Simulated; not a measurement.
# Fe2O3: what a guessed cell relaxes into, part 3 of 4

Where does this trial cell of Fe2O3 go when cell and atoms are let free?

DFT PBE+D3(BJ), scalar-relativistic, plane waves, PAW. The steps go on from the part before.

## Step 4: Coarse relaxation, continued

The end of the coarse run is made exact in the group found at a tolerance of 0.06 Å and reduced to its primitive cell.

Input file input.yaml:

```yaml
crystal:
  lattice:
    - [3.0617281007, 0.0, 0.0]
    - [-1.5308640503, 2.6515343147, 0.0]
    - [0.0, 0.0, 6.6466149515]
  atoms:
    - { symbol: Fe, position: [0.6666666667, 0.3333333333, 0.2073671654], spin: 3.84 }
    - { symbol: Fe, position: [0.3333333333, 0.6666666667, 0.7926333718], spin: -3.84 }
    - { symbol: O, position: [0.0, 0.0, 0.9999997068] }
    - { symbol: O, position: [0.3333333333, 0.6666666667, 0.3187548627], spin: 0.44 }
    - { symbol: O, position: [0.6666666667, 0.3333333333, 0.6812448933], spin: -0.44 }
basis:
  ecutwfc: 420
kpoints:
  mp_grid: { grid: [6, 6, 4] }
hamiltonian:
  xc: pbe
  dispersion: d3bj
scf:
  occupations: { method: gaussian, width: 0.1 }
  lower_state_search: "off"
output:
  forces: true
  stress: true
  eigenvalues: true
  populations: true
magnetization:
  spin_polarized: true
relax:
  adjacent_minimum: "off"
  f_tol: 0.04
  max_steps: 70
  cell: { stress_tol: 0.4 }
```

Launch:

```
dft run input.yaml --threads 1 --pin off --max-ram 2560MiB --backend cpu --events-out ev --progress --plain --runs-dir out
```

Standard output, cut to the lines that bear on the results:

```text
[...]
relax step   4: F+E_penalty+E_count = -10661.70272956 eV  Δ(F+E_penalty+E_count) = -7.640e-11 eV  max|allowed force component| = 8.823e-3 eV/Å  Δτ_max = 0.0000 Å  P = -0.006 GPa  Ω = 53.959 Å³  stress off target by 7.38e-2 GPa  SCF on the basis re-selected at this cell (its energy is not [...]
SCF converged after 3 iterations
Magnetization: -0.0000 μB (25.0000 up, 25.0000 down)
[...]
    - { symbol: O, position: [0.0, 0.0, 0.9999997067999999] }
    - { symbol: O, position: [0.3333333333333333, 0.6666666666666666, 0.3187548627] }
    - { symbol: O, position: [0.6666666666666666, 0.3333333333333333, 0.6812448933] }
--- Löwdin populations: 5 sites ---
  site symbol       q [e]    m [muB]
     0     Fe     14.5890     3.7293
     1     Fe     14.5890    -3.7293
     2      O      6.9264    -0.0000
     3      O      6.8157     0.5944
     4      O      6.8157    -0.5944
  spilling = 0.005284 (of n_electrons = 50.000000)
```

Run time: 92 s. Hardware: 1 thread of Intel Xeon at 2.50GHz (Skylake/Cascade Lake), shared host; peak memory 0.4 GiB.

Site by site:

```csv
atom,moment in the atom's sphere (μB),Löwdin electrons
Fe1,3.49,14.59
Fe2,-3.49,14.59
O3,0.00,6.93
O4,0.40,6.82
O5,-0.40,6.82
```

The Löwdin counts miss 0.26 of the 50 electrons, which the atomic orbitals do not span, so they are no charges.

## Step 5: Final relaxation

The end of the coarse run is made exact in the group found at a tolerance of 0.06 Å and reduced to its primitive cell.

input.yaml, as its differences from that of step 4:

```diff
@@ -3,3 +3,3 @@
     - [3.0617281007, 0.0, 0.0]
-    - [-1.5308640503, 2.6515343147, 0.0]
+    - [-1.5308640504, 2.6515343147, 0.0]
     - [0.0, 0.0, 6.6466149515]
@@ -14,3 +14,3 @@
 kpoints:
-  mp_grid: { grid: [6, 6, 4] }
+  mp_grid: { grid: [12, 12, 6] }
 hamiltonian:
@@ -20,3 +20,2 @@
   occupations: { method: gaussian, width: 0.1 }
-  lower_state_search: "off"
 output:
@@ -30,4 +29,4 @@
   adjacent_minimum: "off"
-  f_tol: 0.04
-  max_steps: 70
-  cell: { stress_tol: 0.4 }
+  f_tol: 0.01
+  max_steps: 80
+  cell: { stress_tol: 0.05 }
```

Launch:

```
dft run input.yaml --threads 1 --pin off --max-ram 2560MiB --backend cpu --events-out ev --progress --plain --runs-dir out
```

Standard output:

```text
Warning: RAYON_NUM_THREADS=1 ignored (pool sized by the plan → 1); use --threads N
Engine: dft, x86_64-unknown-linux-gnu
Pseudopotentials: kind: paw
Pseudopotential: Fe, paw, valence charge 16, recommended cutoff 420 eV (normal), Fe.paw
Pseudopotential: O, paw, valence charge 6, recommended cutoff 420 eV (normal), O.paw
Functional definition: PBE
  parameter kappa = 0.804
  parameter beta = 0.06672455060314922
  exchange = pbe_x(kappa = kappa, mu = beta*pi^2/3)
  correlation = pbe_c(beta = beta)
Crystal: 5 atoms, lattice volume = 53.959 Å³
Basis set: ecut = 420 eV, 1019 PW (Γ), exchange–correlation on 48×48×90 points (8 copies of the dense FFT grid, shifted against one another)
Bands: 36, of which v1, the nominal top of the filled ones, is band 25 counted from 1 (24 counted from 0)
Symmetry: 6 space group operations
Space group: P3m1 (ITA 156), of the structure as read, at distance tolerance 3.8e-5 Å
Magnetic group: BNS 164.87 (UNI 1317), of the structure as read, at distance tolerance 3.8e-5 Å
k-points: 100 of 864 (time reversal used)
Non-local potential: Fe, projectors of the file, l = 0: 3, l = 1: 2, l = 2: 3, l = 3: 1
Non-local potential: O, projectors of the file, l = 0: 2, l = 1: 2, l = 2: 1
PAW form: soft (Blöchl's): semilocal exchange-correlation on the pseudo side does not see the compensation charge
PAW one-centre angular grid: Fe, 590 points (default); XC on 64 Gauss nodes
PAW one-centre angular grid: O, 110 points (default); XC on 64 Gauss nodes
Initial density: superposition of atomic densities (chi_scale 0.1, normalization cell, long waves kept (reshape's long-wave potential 0.42 eV rms))
Starting moments: Σ|m| = 8.56 μB on 4 of 5 sites
Starting magnetic order: antiferromagnet; an inversion exchanges its spin sublattices: spin-degenerate at every k-point
Initial wavefunctions: pseudopotential atomic-orbital guess
Functional: x = pbe(κ = 0.804, μ = 0.2195149727645171), c = pbe(β = 0.06672455060314922)
SCF iter   1: F=—  HF=-10660.265712 eV  |F-HF|=—  |Δ(HF+E_count)|=         —  Δρ=7.40e-2 (↑7.40e-2 ↓7.40e-2)  dr2=1.17e1  dr2_m=2.11e-1  M=0.000 μB ∫|m|=7.794 μB  β_m=0.30  ethr=3.10e-3  ⟨swp⟩=5.8  Hψ=26176  notcnv=0  defer=44
Mixer restart at iter 1: flushing history
preconditioner: auto → Kerker (q_TF=auto, 2.694 Å⁻¹)  [metal: Δε(μ)=0.006 eV  Ē_g=12.444 eV  σ=0.100 eV  W_gap=0.04  n_scr=22 (ndim 8)  ℏωp=29.5 eV  f_vac=0.026  D(μ)=6.23/eV (n_scr^D=92)]
spin=Collinear: Kerker preconditioning applied to the charge; magnetization (m = ρ↑ − ρ↓) channel mixes plain (no charge-response kernel on spin).
SCF iter   2: F=—  HF=-10659.740218 eV  |F-HF|=—  |Δ(HF+E_count)|=   5.25e-1  Δρ=3.18e-2 (↑3.18e-2 ↓3.18e-2)  dr2=3.09e0  dr2_m=9.74e-2  M=0.000 μB ∫|m|=7.916 μB  β_m=0.39  ethr=3.10e-3  ⟨swp⟩=3.0  Hψ=15196  notcnv=0  defer=612
SCF iter   3: F=—  HF=-10660.562316 eV  |F-HF|=—  |Δ(HF+E_count)|=   8.22e-1  Δρ=1.68e-2 (↑1.68e-2 ↓1.68e-2)  dr2=7.40e-1  dr2_m=3.61e-2  M=0.000 μB ∫|m|=8.030 μB  β_m=0.69  ethr=3.10e-3  ⟨swp⟩=2.5  Hψ=10970  notcnv=0  defer=612
SCF iter   4: F=—  HF=-10661.618352 eV  |F-HF|=—  |Δ(HF+E_count)|=    1.06e0  Δρ=1.69e-2 (↑1.69e-2 ↓1.69e-2)  dr2=3.90e-1  dr2_m=4.73e-2  M=-0.000 μB ∫|m|=8.305 μB  β_m=0.77  ethr=1.48e-3  ⟨swp⟩=2.6  Hψ=13357  notcnv=0  defer=632
SCF iter   5: F=—  HF=-10661.676235 eV  |F-HF|=—  |Δ(HF+E_count)|=   5.79e-2  Δρ=9.85e-3 (↑9.84e-3 ↓9.85e-3)  dr2=6.42e-2  dr2_m=3.07e-2  M=0.000 μB ∫|m|=8.502 μB  β_m=0.88  ethr=7.79e-4  ⟨swp⟩=2.1  Hψ=11610  notcnv=0  defer=632
SCF iter   6: F=—  HF=-10661.708728 eV  |F-HF|=—  |Δ(HF+E_count)|=         —  Δρ=7.65e-3 (↑7.65e-3 ↓7.63e-3)  dr2=3.62e-2  dr2_m=1.75e-2  M=-0.000 μB ∫|m|=8.765 μB  β_m=0.88  ethr=1.28e-4  ⟨swp⟩=2.0  Hψ=13522  notcnv=0  defer=648
Mixer restart at iter 6: flushing history
SCF iter   7: F=—  HF=-10661.705295 eV  |F-HF|=—  |Δ(HF+E_count)|=   3.43e-3  Δρ=3.27e-3 (↑3.26e-3 ↓3.27e-3)  dr2=1.51e-2  dr2_m=8.54e-5  M=0.000 μB ∫|m|=8.753 μB  β_m=0.79  ethr=7.24e-5  ⟨swp⟩=2.0  Hψ=12909  notcnv=0  defer=710
SCF iter   8: F=—  HF=-10661.701516 eV  |F-HF|=—  |Δ(HF+E_count)|=   3.78e-3  Δρ=1.56e-3 (↑1.56e-3 ↓1.54e-3)  dr2=3.62e-3  dr2_m=6.49e-4  M=-0.000 μB ∫|m|=8.779 μB  β_m=0.83  ethr=3.01e-5  ⟨swp⟩=2.0  Hψ=11799  notcnv=0  defer=678
SCF iter   9: F=—  HF=-10661.701657 eV  |F-HF|=—  |Δ(HF+E_count)|=   1.41e-4  Δρ=7.16e-4 (↑6.87e-4 ↓7.16e-4)  dr2=9.79e-4  dr2_m=1.06e-4  M=0.000 μB ∫|m|=8.782 μB  β_m=0.72  ethr=7.25e-6  ⟨swp⟩=1.0  Hψ=7410  notcnv=0  defer=688
SCF iter  10: F=—  HF=-10661.701589 eV  |F-HF|=—  |Δ(HF+E_count)|=   6.80e-5  Δρ=3.28e-4 (↑3.28e-4 ↓2.89e-4)  dr2=5.01e-4  dr2_m=9.65e-6  M=-0.000 μB ∫|m|=8.786 μB  β_m=0.72  ethr=1.96e-6  ⟨swp⟩=2.7  Hψ=11918  notcnv=0  defer=702
SCF iter  11: F=—  HF=-10661.701616 eV  |F-HF|=—  |Δ(HF+E_count)|=   2.67e-5  Δρ=1.15e-4 (↑1.15e-4 ↓1.03e-4)  dr2=3.84e-5  dr2_m=2.33e-6  M=-0.000 μB ∫|m|=8.789 μB  β_m=0.78  ethr=1.00e-6  ⟨swp⟩=2.0  Hψ=9877  notcnv=0  defer=702
SCF iter  12: F=—  HF=-10661.701654 eV  |F-HF|=—  |Δ(HF+E_count)|=   3.83e-5  Δρ=1.11e-4 (↑6.10e-5 ↓1.11e-4)  dr2=1.21e-5  dr2_m=1.12e-6  M=-0.000 μB ∫|m|=8.789 μB  β_m=0.74  ethr=7.69e-8  ⟨swp⟩=2.0  Hψ=10167  notcnv=0  defer=702
SCF iter  13: F=—  HF=-10661.701654 eV  |F-HF|=—  |Δ(HF+E_count)|=   1.82e-8  Δρ=6.50e-5 (↑6.50e-5 ↓3.24e-5)  dr2=4.49e-6  dr2_m=3.27e-7  M=0.000 μB ∫|m|=8.788 μB  β_m=0.86  ethr=2.41e-8  ⟨swp⟩=2.3  Hψ=10469  notcnv=0  defer=703
SCF iter  14: F=—  HF=-10661.701655 eV  |F-HF|=—  |Δ(HF+E_count)|=   3.99e-7  Δρ=1.60e-5 (↑1.60e-5 ↓1.34e-5)  dr2=6.80e-7  dr2_m=3.34e-8  M=0.000 μB ∫|m|=8.788 μB  β_m=0.93  ethr=8.99e-9  ⟨swp⟩=2.1  Hψ=10351  notcnv=0  defer=703
SCF iter  15: F=—  HF=-10661.701655 eV  |F-HF|=—  |Δ(HF+E_count)|=   1.28e-7  Δρ=1.76e-5 (↑1.76e-5 ↓1.35e-5)  dr2=1.74e-7  dr2_m=7.08e-8  M=0.000 μB ∫|m|=8.788 μB  β_m=0.93  ethr=1.36e-9  ⟨swp⟩=2.0  Hψ=9406  notcnv=0  defer=703
SCF iter  16: F=—  HF=-10661.701655 eV  |F-HF|=—  |Δ(HF+E_count)|=   5.63e-8  Δρ=7.96e-6 (↑7.96e-6 ↓5.69e-6)  dr2=3.73e-8  dr2_m=1.47e-8  M=0.000 μB ∫|m|=8.788 μB  β_m=0.96  ethr=3.47e-10  ⟨swp⟩=2.2  Hψ=9283  notcnv=0  defer=703
SCF iter  17: F=-10661.701655 eV  HF=-10661.701655 eV  |F-HF|=6.87e-9  |Δ(HF+E_count)|=   1.76e-8  Δρ=3.20e-6 (↑2.99e-6 ↓3.20e-6)  dr2=1.13e-8  dr2_m=2.08e-9  M=-0.000 μB ∫|m|=8.788 μB  ethr=7.45e-11  ⟨swp⟩=8.0  Hψ=31121  notcnv=0
WARN: dispersion: an atom stands within reach of a switch of its C6 between two reference coordination numbers of its element: through that C6 alone, e_disp changes by 0.025 eV or more while the distances to its neighbours run over a stretch of 0.05 Å that contains this geometry (sites counted from 0 in the run's list of atoms or, in a supercell that it derives, in that cell's: here a list of 5) — site 0 (Fe): coordination number 5.603 (about 4.98 to 6.23 with every neighbour 0.05 Å farther or nearer), switch near 5.393 between the references 9.138 (weight 1.00) and 1.648 (weight 0.00), e_disp changing by some 0.18 eV; site 1 (Fe): coordination number 5.603 (about 4.98 to 6.23 with every neighbour 0.05 Å farther or nearer), switch near 5.393 between the references 9.138 (weight 1.00) and 1.648 (weight 0.00), e_disp changing by some 0.18 eV; some 0.37 eV in sum. This is how the published method behaves, and the energy and the forces stay consistent. Where you compare this geometry's total energy with another's, compare their components.e_disp too, and, where the geometries are yours to choose, keep both on one side of the switch, which a site's coordination number tells: a relaxation that ends in reach of it can search the other side under relax.adjacent_minimum: search, except where no move that the cell, the constraints and the symmetry allow carries the atom there
SCF 1 converged in 17 iterations: F = -10661.701655 eV  dr2 = 1.13e-8
relax step   1: F+E_penalty+E_count = -10661.70165481 eV  Δ(F+E_penalty+E_count) = +0.000e0 eV  max|allowed force component| = 1.073e-2 eV/Å  Δτ_max = 0.0000 Å  P = -0.113 GPa  Ω = 53.959 Å³  (17 SCF iters, dr2 threshold 1.00e-7 eV, accepted)
[... 15 lines left out ...]
relax step   2: F+E_penalty+E_count = -10661.70251971 eV  Δ(F+E_penalty+E_count) = -8.649e-4 eV  max|allowed force component| = 4.127e-3 eV/Å  Δτ_max = 0.0066 Å  P = -0.000 GPa  Ω = 53.789 Å³  energy of the carried Pulay correction = +7.619e-4 eV  (7 SCF iters, dr2 threshold 5.30e-8 eV, accepted)
[... 10 lines left out ...]
relax step   3: F+E_penalty+E_count = -10661.70260120 eV  Δ(F+E_penalty+E_count) = -8.149e-5 eV  max|allowed force component| = 4.491e-3 eV/Å  Δτ_max = 0.0001 Å  P = +0.012 GPa  Ω = 53.774 Å³  energy of the carried Pulay correction = +8.299e-4 eV  (5 SCF iters, dr2 threshold 1.89e-8 eV, accepted)
[... 14 lines left out ...]
relax step   4: F+E_penalty+E_count = -10661.70177269 eV  Δ(F+E_penalty+E_count) = +8.285e-4 eV  max|allowed force component| = 4.373e-3 eV/Å  Δτ_max = 0.0000 Å  P = -0.013 GPa  Ω = 53.774 Å³  stress off target by 5.09e-2 GPa  SCF on the basis re-selected at this cell (its energy is not comparable with the rows above)  (10 SCF iters)
[... 16 lines left out ...]
relax step   5: F+E_penalty+E_count = -10661.70202715 eV  Δ(F+E_penalty+E_count) = -2.545e-4 eV  max|allowed force component| = 6.173e-3 eV/Å  Δτ_max = 0.0018 Å  P = +0.005 GPa  Ω = 53.720 Å³  energy of the carried Pulay correction = +2.378e-4 eV  (10 SCF iters, dr2 threshold 6.47e-9 eV, accepted)
[... 11 lines left out ...]
relax step   6: F+E_penalty+E_count = -10661.70180731 eV  Δ(F+E_penalty+E_count) = +2.198e-4 eV  max|allowed force component| = 6.147e-3 eV/Å  Δτ_max = 0.0000 Å  P = +0.002 GPa  Ω = 53.720 Å³  stress off target by 1.16e-2 GPa  SCF on the basis re-selected at this cell (its energy is not comparable with the rows above)  (7 SCF iters)
basis re-selected at this cell: Δ(F+E_penalty+E_count) = +2.198e-4 eV, ΔP = -0.003 GPa vs the last step (what re-selecting the basis moved, of the pressure what is left beyond the Pulay correction that the steps carried, after the strain that the cell walked since its last selection, with what the two solves' SCF thresholds leave and, on support functions, any second-order correction that the steps lacked; it is no measure of the basis error at this ecutwfc). This SCF's stress stands 1.16e-2 GPa from its target on what of the cell is left free (relax.cell.stress_tol is 5.00e-2 GPa) and its largest allowed force component is 6.15e-3 eV/Å (relax.f_tol is 1.00e-2 eV/Å): within both
SCF converged after 7 iterations
Magnetization: -0.0000 μB (25.0000 up, 25.0000 down)
Absolute magnetization: 8.7831 μB (∫|ρ↑−ρ↓|, with the PAW one-centre terms)
Spin contamination: 4.4440 ħ² per cell (⟨S²⟩ above its minimum at these occupations)
Per-site moments (μB) at R_I (Å): [(3.4872948214549853, 0.7905681816658932), (-3.4872957564750617, 0.7905684534968498), (-1.5927713931016158e-7, 0.9243007293542427), (0.39892306863291427, 0.7905681816658932), (-0.3989232451254723, 0.7905684534968498)]
Free energy (F): -10661.701807 eV
Harris-Foulkes:  -10661.701807 eV  (|F-HF|=7.28e-12)
Internal energy: -10661.692706 eV  (E = F + TS)
E sigma→0 (E₀):  -10661.697257 eV
Entropy (-TS):   -0.009102 eV (-1.820 meV/atom)
Fermi energy:    10.467016 eV
--- Per-component energies (eV) ---
  E_band       = -704.333953
  E_kinetic    = 1196.916447
  E_local      = -6623.163199  (includes V_loc(G=0)·N_el)
  E_nonlocal   = 596.840208
  E_hartree    = 2702.319648
  E_xc         = -449.479092
  E_vxc        = -575.790770  (∫ρ·V_xc dr)
  E_paw        = -3208.154333  (= ΣΔE_a)
  E_vpaw       = -703.785854  (= ΣTr[D̂ρ^β])
  E_aug_tail   = 0.009811  (compensation charges beyond the density's cutoff)
  E_ewald      = -4876.201719
  E_disp       = -0.780476  (pairwise vdW)
  E_smearing   = -0.009102  (= −TS)
  E_closure    = -0.000000  (closes the sum)
  Σ components = -10661.701807   (vs F -10661.701807, Δ=0.00e0)
--- Forces (eV/Å), atoms counted from 1 ---
  atom   1  Fe     0.00000000    -0.00000000     0.00613412
  atom   2  Fe    -0.00000000     0.00000000    -0.00614653
  atom   3  O      0.00000000     0.00000000     0.00000755
  atom   4  O      0.00000000    -0.00000000    -0.00290348
  atom   5  O     -0.00000000     0.00000000     0.00290827
  max |Σ_I F_I| component: 6.86e-8 eV/Å
--- Stress (GPa, compression-positive) ---
        0.008441       0.000000       0.000000
        0.000000       0.008441       0.000000
        0.000000       0.000000      -0.011568
  P = ⅓ Tr σ = 0.0018 GPa (0.018 kbar)
--- Band table (eV; the first three rows and the last of 200) ---
  k-point 0 ↑: bands = ["-80.1999", "-75.7211", "-46.2131", "-46.1749", "-46.1749", "-41.8491", "-41.7955", "-41.7955", "-9.1981", "-8.1419", "-7.4667", "3.9993", "3.9993", "4.1912", "5.2659", "5.8029", "5.8029", "6.4889", "6.4889", "7.5614", "8.0588", "8.0588", "9.0039", "10.4773", "10.4773", "10.6779", "10.6779", "11.4567", "13.3681", "13.3681", "14.1584", "17.4830", "18.0154", "23.8578", "24.2016", "25.4531"]
[... 3 lines left out ...]
--- Relaxed structure (4 steps of the walk, 4 accepted, 2 SCFs on fresh bases) ---
  F+E_penalty+E_count = -10661.70180731 eV   max|allowed force component| = 6.147e-3 eV/Å   (the final SCF, on the basis selected at the relaxed cell)
  cell:  # Å, volume = 53.7202 Å³
    - [3.06177533500102, 2.8867963983132227e-11, -2.516138831194984e-19]
    - [-1.5308876675255105, 2.6515752207770595, 5.0322776624721105e-19]
    - [-5.462211347858903e-19, 9.460827576170753e-19, 6.616992876380801]
  atoms:
    - { symbol: Fe, position: [0.6666666666666666, 0.33333333333333337, 0.2080962129515214] }
    - { symbol: Fe, position: [0.3333333333333333, 0.6666666666666667, 0.7919039767135077] }
    - { symbol: O, position: [-3.373149024821609e-34, -1.3789432798571516e-23, 0.999999878441985] }
    - { symbol: O, position: [0.3333333333333333, 0.6666666666666667, 0.31999690364771627] }
    - { symbol: O, position: [0.6666666666666666, 0.33333333333333337, 0.6800030282452707] }
--- Löwdin populations: 5 sites ---
  site symbol       q [e]    m [muB]
     0     Fe     14.5912     3.7226
     1     Fe     14.5912    -3.7226
     2      O      6.9255    -0.0000
     3      O      6.8143     0.5902
     4      O      6.8143    -0.5902
  spilling = 0.005273 (of n_electrons = 50.000000)
```

Wall time 7.8 min (1 thread of Intel Xeon at 2.50GHz (Skylake/Cascade Lake), shared host); peak memory 0.61 GiB.

The steps of the relaxation:

| step | E - E(step 1) (eV/cell) | largest force component (eV/Å) | pressure (GPa) | volume (Å³) |
| --- | --- | --- | --- | --- |
| 1 | 0.0000 | 0.0107 | -0.11 | 53.96 |
| 2 | -0.0009 | 0.0041 | 0.00 | 53.79 |
| 3 | -0.0009 | 0.0045 | 0.01 | 53.77 |
| 4 | -0.0001 | 0.0044 | -0.01 | 53.77 |
| 5 | -0.0004 | 0.0062 | 0.00 | 53.72 |
| 6 | -0.0002 | 0.0061 | 0.00 | 53.72 |

Step 1 is the start. Steps 4, 6 each repeat the geometry before them on a plane-wave basis chosen anew, so the energy can jump there without any move.

|  | before | after | change |
| --- | --- | --- | --- |
| a (Å) | 3.062 | 3.062 | 0.0 % |
| b (Å) | 3.062 | 3.062 | 0.0 % |
| c (Å) | 6.647 | 6.617 | -0.4 % |
| volume (Å³/atom) | 10.79 | 10.74 | -0.4 % |
| shortest distance (Å) | 1.916 | 1.917 | 0.0 % |
| space group (0.01 Å) | P-3m1 | P-3m1 | same |

By site:

```csv
atom,moment in the atom's sphere (μB),Löwdin electrons
Fe1,3.49,14.59
Fe2,-3.49,14.59
O3,0.00,6.93
O4,0.40,6.81
O5,-0.40,6.81
```

The Löwdin counts miss 0.26 of the 50 electrons, which the atomic orbitals do not span, so they are no charges.

(Part 3 of 4 ends here.)
